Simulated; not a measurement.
# LaLu2O: what a guessed cell relaxes into, part 2 of 3

The task: take a trial cell of LaLu2O to zero force and stress.

DFT PBE, scalar-relativistic, plane waves, PAW.

**3. Coarse relaxation**

The input, input.yaml:

```yaml
crystal:
  lattice:
    - [4.53284464, 0.0, 0.0]
    - [-2.26642232, 3.92555861, 0.0]
    - [0.0, 0.0, 5.56522013]
  atoms:
    - { symbol: La, position: [0.0, 0.0, 0.0] }
    - { symbol: Lu, position: [0.33333333, 0.66666667, 0.5] }
    - { symbol: Lu, position: [0.66666667, 0.33333333, 0.5] }
    - { symbol: O, position: [0.0, 0.0, 0.5] }
basis:
  ecutwfc: 420
kpoints:
  mp_grid: { grid: [6, 6, 4] }
hamiltonian:
  xc: pbe
scf:
  occupations: { method: gaussian, width: 0.1 }
  lower_state_search: "off"
output:
  forces: true
  stress: true
  eigenvalues: true
relax:
  adjacent_minimum: "off"
  f_tol: 0.04
  max_steps: 70
  cell: { stress_tol: 0.4 }
```

Run with:

```console
> dft run input.yaml --threads 1 --pin off --max-ram 2560MiB --backend cpu --events-out ev --progress --plain --runs-dir out
```

Output:

```text
Warning: RAYON_NUM_THREADS=1 ignored (pool sized by the plan → 1); use --threads N
Engine: dft, x86_64-unknown-linux-gnu
Pseudopotentials: kind: paw
Pseudopotential: La, paw, valence charge 11, recommended cutoff 420 eV (normal), La.paw
Pseudopotential: Lu, paw, valence charge 25, recommended cutoff 420 eV (normal), Lu.paw
Pseudopotential: O, paw, valence charge 6, recommended cutoff 420 eV (normal), O.paw
Functional definition: PBE
  parameter kappa = 0.804
  parameter beta = 0.06672455060314922
  exchange = pbe_x(kappa = kappa, mu = beta*pi^2/3)
  correlation = pbe_c(beta = beta)
Crystal: 4 atoms, lattice volume = 99.027 Å³
Basis set: ecut = 420 eV, 1897 PW (Γ), exchange–correlation on 64×64×80 points (8 copies of the dense FFT grid, shifted against one another)
Bands: 41, of which v1, the nominal top of the filled ones, is band 34 counted from 1 (33 counted from 0)
Symmetry: 24 space group operations
Space group: P6/mmm (ITA 191), of the structure as read, at distance tolerance 4.6e-5 Å
k-points: 21 of 144
Non-local potential: La, projectors of the file, l = 0: 3, l = 1: 2, l = 2: 2, l = 3: 3
Non-local potential: Lu, projectors of the file, l = 0: 3, l = 1: 2, l = 2: 2, l = 3: 3
Non-local potential: O, projectors of the file, l = 0: 2, l = 1: 2, l = 2: 1
PAW form: soft (Blöchl's): semilocal exchange-correlation on the pseudo side does not see the compensation charge
PAW one-centre angular grid: La, 590 points (default); XC on 64 Gauss nodes
PAW one-centre angular grid: Lu, 590 points (default); XC on 64 Gauss nodes
PAW one-centre angular grid: O, 110 points (default); XC on 64 Gauss nodes
Initial density: superposition of atomic densities (neutral atoms: chi_scale 0, normalization atom), corrected by the library's trained network
Initial wavefunctions: pseudopotential atomic-orbital guess
Functional: x = pbe(κ = 0.804, μ = 0.2195149727645171), c = pbe(β = 0.06672455060314922)
SCF iter   1: F=—  HF=-36280.119710 eV  |F-HF|=—  |Δ(HF+E_count)|=         —  Δρ=1.07e-2  dr2=3.22e-1  ethr=1.77e-3  ⟨swp⟩=6.7  Hψ=4028  notcnv=0
preconditioner: auto → Kerker (q_TF=auto, 2.556 Å⁻¹)  [metal: Δε(μ)=0.013 eV  Ē_g=11.773 eV  σ=0.100 eV  W_gap=0.07  n_scr=22 (ndim 8)  ℏωp=29.1 eV  f_vac=0.000  D(μ)=7.74/eV (n_scr^D=96)]
SCF iter   2: F=—  HF=-36280.080343 eV  |F-HF|=—  |Δ(HF+E_count)|=   3.94e-2  Δρ=4.48e-3  dr2=4.64e-2  ethr=4.81e-4  ⟨swp⟩=3.3  Hψ=1938  notcnv=0  defer=33
SCF iter   3: F=—  HF=-36280.073646 eV  |F-HF|=—  |Δ(HF+E_count)|=   6.70e-3  Δρ=2.61e-3  dr2=1.86e-2  ethr=6.93e-5  ⟨swp⟩=2.1  Hψ=1302  notcnv=0  defer=33
SCF iter   4: F=—  HF=-36280.070302 eV  |F-HF|=—  |Δ(HF+E_count)|=   3.34e-3  Δρ=1.27e-3  dr2=4.31e-3  ethr=2.78e-5  ⟨swp⟩=2.5  Hψ=1353  notcnv=0  defer=33
SCF iter   5: F=—  HF=-36280.069754 eV  |F-HF|=—  |Δ(HF+E_count)|=   5.48e-4  Δρ=8.37e-4  dr2=1.42e-3  ethr=6.44e-6  ⟨swp⟩=2.0  Hψ=1582  notcnv=0  defer=26
SCF iter   6: F=—  HF=-36280.069439 eV  |F-HF|=—  |Δ(HF+E_count)|=   3.15e-4  Δρ=2.79e-4  dr2=1.27e-4  ethr=2.11e-6  ⟨swp⟩=2.3  Hψ=1549  notcnv=0  defer=26
SCF iter   7: F=—  HF=-36280.069412 eV  |F-HF|=—  |Δ(HF+E_count)|=   2.71e-5  Δρ=8.51e-5  dr2=1.06e-5  ethr=1.90e-7  ⟨swp⟩=2.6  Hψ=1560  notcnv=0  defer=26
SCF iter   8: F=—  HF=-36280.069454 eV  |F-HF|=—  |Δ(HF+E_count)|=   4.18e-5  Δρ=4.13e-5  dr2=2.19e-6  ethr=1.59e-8  ⟨swp⟩=2.5  Hψ=1681  notcnv=0  defer=26
SCF iter   9: F=—  HF=-36280.069453 eV  |F-HF|=—  |Δ(HF+E_count)|=   5.25e-7  Δρ=1.72e-5  dr2=2.63e-7  ethr=3.27e-9  ⟨swp⟩=2.2  Hψ=1557  notcnv=0  defer=26
SCF iter  10: F=—  HF=-36280.069453 eV  |F-HF|=—  |Δ(HF+E_count)|=   7.00e-8  Δρ=4.14e-6  dr2=2.22e-8  ethr=1.49e-10  ⟨swp⟩=14.0  Hψ=5620  notcnv=0
SCF iter  11: F=-36280.069453 eV  HF=-36280.069453 eV  |F-HF|=2.81e-9  |Δ(HF+E_count)|=   1.56e-8  Δρ=2.06e-6  dr2=3.63e-9  ethr=3.31e-11  ⟨swp⟩=5.8  Hψ=4006  notcnv=0
SCF 1 converged in 11 iterations: F = -36280.069453 eV  dr2 = 3.63e-9
relax step   1: F+E_penalty+E_count = -36280.06945342 eV  Δ(F+E_penalty+E_count) = +0.000e0 eV  max|allowed force component| = 9.252e-17 eV/Å  Δτ_max = 0.0000 Å  P = +0.932 GPa  Ω = 99.027 Å³  (11 SCF iters, dr2 threshold 1.00e-7 eV, accepted)
Crystal: 4 atoms, lattice volume = 98.731 Å³
Basis set: ecut = 420 eV, 1907 PW (Γ), exchange–correlation on 64×64×80 points (8 copies of the dense FFT grid, shifted against one another)
Initial density: handed on by an earlier stage of this run
Initial wavefunctions: those handed on with the density
iter 1 solved again at ethr=1.03e-4 eV; its pass at ethr=3.10e-3 eV (dr2=6.93e-2 eV) is discarded
SCF iter   1: F=—  HF=-36280.500138 eV  |F-HF|=—  |Δ(HF+E_count)|=         —  Δρ=6.47e-3  dr2=7.02e-2  ethr=1.03e-4  ⟨swp⟩=2.3  Hψ=7733  notcnv=0
preconditioner: auto → Kerker (q_TF=auto, 2.558 Å⁻¹)  [metal: Δε(μ)=0.044 eV  Ē_g=11.930 eV  σ=0.100 eV  W_gap=0.24  n_scr=22 (ndim 8)  ℏωp=29.2 eV  f_vac=0.000  D(μ)=5.98/eV (n_scr^D=58)]
SCF iter   2: F=—  HF=-36280.489818 eV  |F-HF|=—  |Δ(HF+E_count)|=   1.03e-2  Δρ=3.33e-3  dr2=1.21e-2  ethr=1.03e-4  ⟨swp⟩=4.0  Hψ=1753  notcnv=0
SCF iter   3: F=—  HF=-36280.488355 eV  |F-HF|=—  |Δ(HF+E_count)|=   1.46e-3  Δρ=1.57e-3  dr2=4.20e-3  ethr=1.81e-5  ⟨swp⟩=3.3  Hψ=2031  notcnv=0  defer=3
SCF iter   4: F=—  HF=-36280.487968 eV  |F-HF|=—  |Δ(HF+E_count)|=   3.86e-4  Δρ=6.25e-4  dr2=4.88e-4  ethr=6.27e-6  ⟨swp⟩=3.0  Hψ=1673  notcnv=0  defer=9
SCF iter   5: F=—  HF=-36280.488011 eV  |F-HF|=—  |Δ(HF+E_count)|=   4.26e-5  Δρ=3.86e-4  dr2=1.80e-4  ethr=7.28e-7  ⟨swp⟩=3.4  Hψ=2143  notcnv=0  defer=5
SCF iter   6: F=—  HF=-36280.487971 eV  |F-HF|=—  |Δ(HF+E_count)|=   3.94e-5  Δρ=1.34e-4  dr2=1.62e-5  ethr=2.69e-7  ⟨swp⟩=3.0  Hψ=2161  notcnv=0  defer=7
SCF iter   7: F=—  HF=-36280.487969 eV  |F-HF|=—  |Δ(HF+E_count)|=   2.01e-6  Δρ=4.14e-5  dr2=1.34e-6  ethr=2.42e-8  ⟨swp⟩=3.3  Hψ=2255  notcnv=0  defer=7
SCF iter   8: F=-36280.487970 eV  HF=-36280.487970 eV  |F-HF|=9.13e-8  |Δ(HF+E_count)|=   3.78e-7  Δρ=1.65e-5  dr2=2.49e-7  ethr=5.97e-10  ⟨swp⟩=17.1  Hψ=7522  notcnv=0
SCF 2 converged in 8 iterations: F = -36280.487970 eV  dr2 = 2.49e-7
relax step   2: F+E_penalty+E_count = -36280.48796954 eV  Δ(F+E_penalty+E_count) = -4.185e-1 eV  max|allowed force component| = 7.401e-17 eV/Å  Δτ_max = 0.0000 Å  P = +1.129 GPa  Ω = 98.731 Å³  energy of the carried Pulay correction = +4.087e-4 eV  (8 SCF iters, dr2 threshold 4.00e-7 eV, accepted)
Crystal: 4 atoms, lattice volume = 99.469 Å³
Basis set: ecut = 420 eV, 1931 PW (Γ), exchange–correlation on 64×64×80 points (8 copies of the dense FFT grid, shifted against one another)
iter 1 solved again at ethr=1.79e-4 eV; its pass at ethr=3.10e-3 eV (dr2=1.20e-1 eV) is discarded
SCF iter   1: F=—  HF=-36280.939402 eV  |F-HF|=—  |Δ(HF+E_count)|=         —  Δρ=8.92e-3  dr2=1.21e-1  ethr=1.79e-4  ⟨swp⟩=2.5  Hψ=8077  notcnv=0
preconditioner: auto → Kerker (q_TF=auto, 2.554 Å⁻¹)  [metal: Δε(μ)=0.034 eV  Ē_g=11.962 eV  σ=0.100 eV  W_gap=0.19  n_scr=22 (ndim 8)  ℏωp=29.1 eV  f_vac=0.000  D(μ)=6.26/eV (n_scr^D=70)]
SCF iter   2: F=—  HF=-36280.920816 eV  |F-HF|=—  |Δ(HF+E_count)|=   1.86e-2  Δρ=4.59e-3  dr2=2.08e-2  ethr=1.79e-4  ⟨swp⟩=4.7  Hψ=1923  notcnv=0
SCF iter   3: F=—  HF=-36280.918334 eV  |F-HF|=—  |Δ(HF+E_count)|=   2.48e-3  Δρ=2.07e-3  dr2=7.10e-3  ethr=3.11e-5  ⟨swp⟩=3.1  Hψ=2034  notcnv=0  defer=10
SCF iter   4: F=—  HF=-36280.917654 eV  |F-HF|=—  |Δ(HF+E_count)|=   6.79e-4  Δρ=7.71e-4  dr2=6.48e-4  ethr=1.06e-5  ⟨swp⟩=2.9  Hψ=1634  notcnv=0  defer=11
SCF iter   5: F=—  HF=-36280.917878 eV  |F-HF|=—  |Δ(HF+E_count)|=   2.24e-4  Δρ=5.04e-4  dr2=2.48e-4  ethr=9.67e-7  ⟨swp⟩=3.2  Hψ=2293  notcnv=0  defer=10
SCF iter   6: F=—  HF=-36280.917687 eV  |F-HF|=—  |Δ(HF+E_count)|=   1.91e-4  Δρ=1.44e-4  dr2=1.41e-5  ethr=3.70e-7  ⟨swp⟩=4.0  Hψ=2379  notcnv=0  defer=7
SCF iter   7: F=—  HF=-36280.917670 eV  |F-HF|=—  |Δ(HF+E_count)|=   1.70e-5  Δρ=4.18e-5  dr2=1.75e-6  ethr=2.10e-8  ⟨swp⟩=3.1  Hψ=2242  notcnv=0  defer=6
SCF iter   8: F=-36280.917670 eV  HF=-36280.917670 eV  |F-HF|=8.33e-8  |Δ(HF+E_count)|=   3.86e-7  Δρ=1.00e-5  dr2=1.76e-7  ethr=5.97e-10  ⟨swp⟩=17.0  Hψ=7383  notcnv=0
the search or the solves at the SCF's close seem to have found levels that the self-consistency loop had missed (the run counts 1). By its estimate they hold under 1e-12 electrons; where the run keeps them, the occupations were computed again with them
SCF 3 converged in 8 iterations: F = -36280.917670 eV  dr2 = 1.76e-7
relax step   3: F+E_penalty+E_count = -36280.91767026 eV  Δ(F+E_penalty+E_count) = -4.297e-1 eV  max|allowed force component| = 7.055e-17 eV/Å  Δτ_max = 0.0000 Å  P = +1.763 GPa  Ω = 99.469 Å³  energy of the carried Pulay correction = -1.916e-4 eV  (8 SCF iters, dr2 threshold 4.00e-7 eV, accepted)
[... from here on, the SCF cycles and remarks between the steps are left out ...]
relax step   4: F+E_penalty+E_count = -36281.39504939 eV  Δ(F+E_penalty+E_count) = -4.774e-1 eV  max|allowed force component| = 3.585e-17 eV/Å  Δτ_max = 0.0000 Å  P = +2.251 GPa  Ω = 102.008 Å³  energy of the carried Pulay correction = -2.502e-3 eV  (8 SCF iters, dr2 threshold 4.00e-7 eV, accepted)
relax step   5: F+E_penalty+E_count = -36281.72965542 eV  Δ(F+E_penalty+E_count) = -3.346e-1 eV  max|allowed force component| = 1.012e-17 eV/Å  Δτ_max = 0.0000 Å  P = +2.170 GPa  Ω = 106.146 Å³  energy of the carried Pulay correction = -6.233e-3 eV  (8 SCF iters, dr2 threshold 4.00e-7 eV, accepted)
relax step   6: F+E_penalty+E_count = -36281.86136869 eV  Δ(F+E_penalty+E_count) = -1.317e-1 eV  max|allowed force component| = 3.903e-18 eV/Å  Δτ_max = 0.0000 Å  P = -0.714 GPa  Ω = 113.995 Å³  energy of the carried Pulay correction = -1.306e-2 eV  (9 SCF iters, dr2 threshold 4.00e-7 eV, accepted)
relax step   7: F+E_penalty+E_count = -36281.81067626 eV  Δ(F+E_penalty+E_count) = +5.069e-2 eV  max|allowed force component| = 3.036e-18 eV/Å  Δτ_max = 0.0000 Å  P = +1.675 GPa  Ω = 112.415 Å³  energy of the carried Pulay correction = -1.162e-2 eV  (9 SCF iters, dr2 threshold 4.00e-7 eV, rejected (line search))
relax step   8: F+E_penalty+E_count = -36281.87360250 eV  Δ(F+E_penalty+E_count) = -1.223e-2 eV  max|allowed force component| = 3.108e-18 eV/Å  Δτ_max = 0.0000 Å  P = -0.125 GPa  Ω = 113.817 Å³  energy of the carried Pulay correction = -1.287e-2 eV  (11 SCF iters, accepted)
relax step   9: F+E_penalty+E_count = -36282.12609114 eV  Δ(F+E_penalty+E_count) = -2.525e-1 eV  max|allowed force component| = 2.241e-18 eV/Å  Δτ_max = 0.0000 Å  P = +2.132 GPa  Ω = 113.817 Å³  stress off target by 3.02e0 GPa  SCF on the basis re-selected at this cell (its energy is not comparable with the rows above)  (9 SCF iters)
relax step  10: F+E_penalty+E_count = -36282.18894579 eV  Δ(F+E_penalty+E_count) = -6.285e-2 eV  max|allowed force component| = 6.939e-18 eV/Å  Δτ_max = 0.0000 Å  P = +0.885 GPa  Ω = 118.235 Å³  energy of the carried Pulay correction = -3.221e-3 eV  (8 SCF iters, dr2 threshold 4.00e-7 eV, accepted)
relax step  11: F+E_penalty+E_count = -36282.21084901 eV  Δ(F+E_penalty+E_count) = -2.190e-2 eV  max|allowed force component| = 6.650e-18 eV/Å  Δτ_max = 0.0000 Å  P = -0.411 GPa  Ω = 124.601 Å³  energy of the carried Pulay correction = -7.602e-3 eV  (9 SCF iters, dr2 threshold 4.00e-7 eV, accepted)
relax step  12: F+E_penalty+E_count = -36282.21389727 eV  Δ(F+E_penalty+E_count) = -3.048e-3 eV  max|allowed force component| = 2.515e-17 eV/Å  Δτ_max = 0.0000 Å  P = +0.016 GPa  Ω = 123.074 Å³  energy of the carried Pulay correction = -6.546e-3 eV  (7 SCF iters, dr2 threshold 4.00e-7 eV, accepted)
iter 1 solved again at ethr=2.46e-7 eV; its pass at ethr=3.10e-3 eV (dr2=1.65e-4 eV) is discarded
SCF iter   1: F=—  HF=-36282.225676 eV  |F-HF|=—  |Δ(HF+E_count)|=         —  Δρ=4.26e-4  dr2=3.86e-5  ethr=2.46e-7  ⟨swp⟩=5.9  Hψ=7680  notcnv=0
preconditioner: auto → Kerker (q_TF=auto, 2.465 Å⁻¹)  [metal: Δε(μ)=0.021 eV  Ē_g=8.155 eV  σ=0.100 eV  W_gap=0.12  n_scr=26 (ndim 8)  ℏωp=23.4 eV  f_vac=0.000  D(μ)=5.36/eV (n_scr^D=44)]
SCF iter   2: F=—  HF=-36282.225832 eV  |F-HF|=—  |Δ(HF+E_count)|=   1.56e-4  Δρ=2.13e-4  dr2=1.58e-5  ethr=5.77e-8  ⟨swp⟩=2.2  Hψ=1488  notcnv=0
SCF iter   3: F=—  HF=-36282.225864 eV  |F-HF|=—  |Δ(HF+E_count)|=   3.17e-5  Δρ=1.17e-4  dr2=2.27e-6  ethr=2.36e-8  ⟨swp⟩=2.1  Hψ=1384  notcnv=0
SCF iter   4: F=—  HF=-36282.225874 eV  |F-HF|=—  |Δ(HF+E_count)|=   9.73e-6  Δρ=6.08e-5  dr2=1.14e-6  ethr=3.39e-9  ⟨swp⟩=2.1  Hψ=1561  notcnv=0
SCF iter   5: F=—  HF=-36282.225876 eV  |F-HF|=—  |Δ(HF+E_count)|=   2.23e-6  Δρ=1.46e-5  dr2=7.47e-8  ethr=1.71e-9  ⟨swp⟩=2.0  Hψ=1404  notcnv=0
SCF iter   6: F=—  HF=-36282.225876 eV  |F-HF|=—  |Δ(HF+E_count)|=   1.24e-7  Δρ=2.81e-6  dr2=5.78e-9  ethr=1.12e-10  ⟨swp⟩=2.9  Hψ=1787  notcnv=0
SCF iter   7: F=-36282.225876 eV  HF=-36282.225876 eV  |F-HF|=5.75e-10  |Δ(HF+E_count)|=  2.76e-10  Δρ=7.54e-7  dr2=7.84e-10  ethr=3.82e-12  ⟨swp⟩=8.9  Hψ=5006  notcnv=0
SCF 13 converged in 7 iterations: F = -36282.225876 eV  dr2 = 7.84e-10
relax step  13: F+E_penalty+E_count = -36282.22587604 eV  Δ(F+E_penalty+E_count) = -1.198e-2 eV  max|allowed force component| = 2.862e-17 eV/Å  Δτ_max = 0.0000 Å  P = +0.162 GPa  Ω = 123.074 Å³  stress off target by 1.84e-1 GPa  SCF on the basis re-selected at this cell (its energy is not comparable with the rows above)  (7 SCF iters)
basis re-selected at this cell: Δ(F+E_penalty+E_count) = -1.198e-2 eV, ΔP = +0.146 GPa vs the last step (what re-selecting the basis moved, of the pressure what is left beyond the Pulay correction that the steps carried, after the strain that the cell walked since its last selection, with what the two solves' SCF thresholds leave and, on support functions, any second-order correction that the steps lacked; it is no measure of the basis error at this ecutwfc). This SCF's stress stands 1.84e-1 GPa from its target on what of the cell is left free (relax.cell.stress_tol is 4.00e-1 GPa) and its largest allowed force component is 2.86e-17 eV/Å (relax.f_tol is 4.00e-2 eV/Å): within both
SCF converged after 7 iterations
Free energy (F): -36282.225876 eV
Harris-Foulkes:  -36282.225876 eV  (|F-HF|=5.75e-10)
Internal energy: -36282.199062 eV  (E = F + TS)
E sigma→0 (E₀):  -36282.212469 eV
Entropy (-TS):   -0.026814 eV (-6.703 meV/atom)
Fermi energy:    10.010834 eV
--- Per-component energies (eV) ---
  E_band       = -285.795015
  E_kinetic    = 1194.311310
  E_local      = -16397.102546  (includes V_loc(G=0)·N_el)
  E_nonlocal   = 1302.208102
  E_hartree    = 6880.806747
  E_xc         = -644.016424
  E_vxc        = -750.910032  (∫ρ·V_xc dr)
  E_paw        = -20324.776057  (= ΣΔE_a)
  E_vpaw       = 604.080905  (= ΣTr[D̂ρ^β])
  E_aug_tail   = 0.002449  (compensation charges beyond the density's cutoff)
  E_ewald      = -8293.632642
  E_smearing   = -0.026814  (= −TS)
  E_closure    = 0.000000  (closes the sum)
  Σ components = -36282.225876   (vs F -36282.225876, Δ=0.00e0)
--- Forces (eV/Å), atoms counted from 1 ---
  atom   1  La     0.00000000     0.00000000     0.00000000
  atom   2  Lu    -0.00000000    -0.00000000    -0.00000000
  atom   3  Lu     0.00000000     0.00000000     0.00000000
  atom   4  O      0.00000000     0.00000000     0.00000000
  max |Σ_I F_I| component: 1.16e-18 eV/Å
--- Stress (GPa, compression-positive) ---
        0.183632       0.000000       0.000000
        0.000000       0.183632       0.000000
        0.000000       0.000000       0.117763
  P = ⅓ Tr σ = 0.1617 GPa (1.617 kbar)
--- Band table (eV; the first three rows and the last of 21) ---
  k-point 0: bands = ["-47.1541", "-47.1276", "-22.1227", "-17.9310", "-17.9310", "-17.7754", "-17.7158", "-17.6717", "-17.6717", "-8.4307", "-6.5855", "-5.9019", "-5.9019", "4.0792", "4.0912", "4.1304", "4.1304", "4.1324", "4.1401", "4.1401", "4.1495", "4.1495", "4.1537", "4.1537", "4.1601", "4.1612", "4.1638", "5.5879", "5.9199", "5.9199", "8.2138", "9.8827", "9.8827", "10.1595", "10.5310", "11.3785", "11.3785", "11.8228", "11.8228", "11.8791", "11.8791"]
  k-point 1: bands = ["-47.1540", "-47.1275", "-22.0932", "-17.9300", "-17.9300", "-17.7848", "-17.7241", "-17.6710", "-17.6710", "-9.7177", "-5.8722", "-5.8722", "-4.5333", "4.0809", "4.0914", "4.1290", "4.1335", "4.1335", "4.1393", "4.1393", "4.1494", "4.1494", "4.1557", "4.1557", "4.1594", "4.1604", "4.1613", "5.5211", "5.5211", "6.1322", "6.5784", "9.6050", "9.6050", "9.6660", "11.1676", "11.1676", "11.3427", "11.9056", "11.9056", "12.3372", "12.3372"]
  k-point 2: bands = ["-47.1539", "-47.1274", "-22.0631", "-17.9291", "-17.9291", "-17.7941", "-17.7324", "-17.6703", "-17.6703", "-10.4016", "-5.8420", "-5.8420", "-2.7772", "4.0822", "4.0917", "4.1225", "4.1370", "4.1370", "4.1381", "4.1381", "4.1503", "4.1503", "4.1556", "4.1569", "4.1569", "4.1603", "4.1613", "4.7343", "5.1760", "5.1760", "7.1761", "8.4730", "9.3580", "9.3580", "11.1047", "11.1047", "12.1100", "12.1100", "12.5191", "12.5191", "12.5192"]
  k-point 20: bands = ["-47.1406", "-47.1406", "-22.0622", "-17.9609", "-17.8012", "-17.8012", "-17.7639", "-17.7639", "-17.6389", "-10.3915", "-5.8525", "-5.8525", "-2.7762", "4.1122", "4.1122", "4.1179", "4.1179", "4.1237", "4.1301", "4.1301", "4.1345", "4.1501", "4.1501", "4.1547", "4.1547", "4.1634", "4.1638", "4.7301", "5.0702", "5.0702", "9.0763", "9.2817", "9.2817", "9.7765", "9.7765", "10.1373", "11.6917", "11.6917", "11.9029", "12.5197", "12.5197"]
--- Relaxed structure (11 steps of the walk, 10 accepted, 2 SCFs on fresh bases) ---
  F+E_penalty+E_count = -36282.22587604 eV   max|allowed force component| = 2.862e-17 eV/Å   (the final SCF, on the basis selected at the relaxed cell)
  cell:  # Å, volume = 123.0738 Å³
    - [5.715342671987857, 0.0, 0.0]
    - [-2.8576713359939285, 4.9496319452747155, 0.0]
    - [0.0, 0.0, 4.350611645425431]
  atoms:
    - { symbol: La, position: [-3.924766528671545e-34, 3.7179263667811175e-35, 0.0] }
    - { symbol: Lu, position: [0.33333333333333326, 0.6666666666666665, 0.5] }
    - { symbol: Lu, position: [0.6666666666666666, 0.33333333333333326, 0.5] }
    - { symbol: O, position: [1.9400367030700527e-34, 3.053554644882086e-35, 0.5] }
```

Wall time 75 s (1 thread of Intel Xeon Platinum 8488C (Sapphire Rapids), shared host); peak memory 0.52 GiB.

The steps of the relaxation:

```csv
step,E - E(step 1) (eV/cell),largest force component (eV/Å),pressure (GPa),volume (Å³)
1,0.0000,0.0000,0.93,99.03
2,-0.4185,0.0000,1.13,98.73
3,-0.8482,0.0000,1.76,99.47
4,-1.3256,0.0000,2.25,102.01
5,-1.6602,0.0000,2.17,106.15
6,-1.7919,0.0000,-0.71,114.00
7,-1.7412,0.0000,1.67,112.42
8,-1.8042,0.0000,-0.12,113.82
9,-2.0566,0.0000,2.13,113.82
10,-2.1195,0.0000,0.89,118.23
11,-2.1414,0.0000,-0.41,124.60
12,-2.1444,0.0000,0.02,123.07
13,-2.1564,0.0000,0.16,123.07
```

Step 1 is the start. Steps 9, 13 each repeat the geometry before them on a plane-wave basis chosen anew, so the energy can jump there without any move. Step 7 was tried and not accepted.

|  | before | after | change |
| --- | --- | --- | --- |
| a (Å) | 4.533 | 5.715 | +26.1 % |
| b (Å) | 4.533 | 5.715 | +26.1 % |
| c (Å) | 5.565 | 4.351 | -21.8 % |
| volume (Å³/atom) | 24.76 | 30.77 | +24.3 % |
| shortest distance (Å) | 2.617 | 2.175 | -16.9 % |
| space group (0.01 Å) | P6/mmm | P6/mmm | same |


Forces and stress were held to the start's 24 operations: a distortion of lower symmetry was not tested.

[end of part 2 of 3]
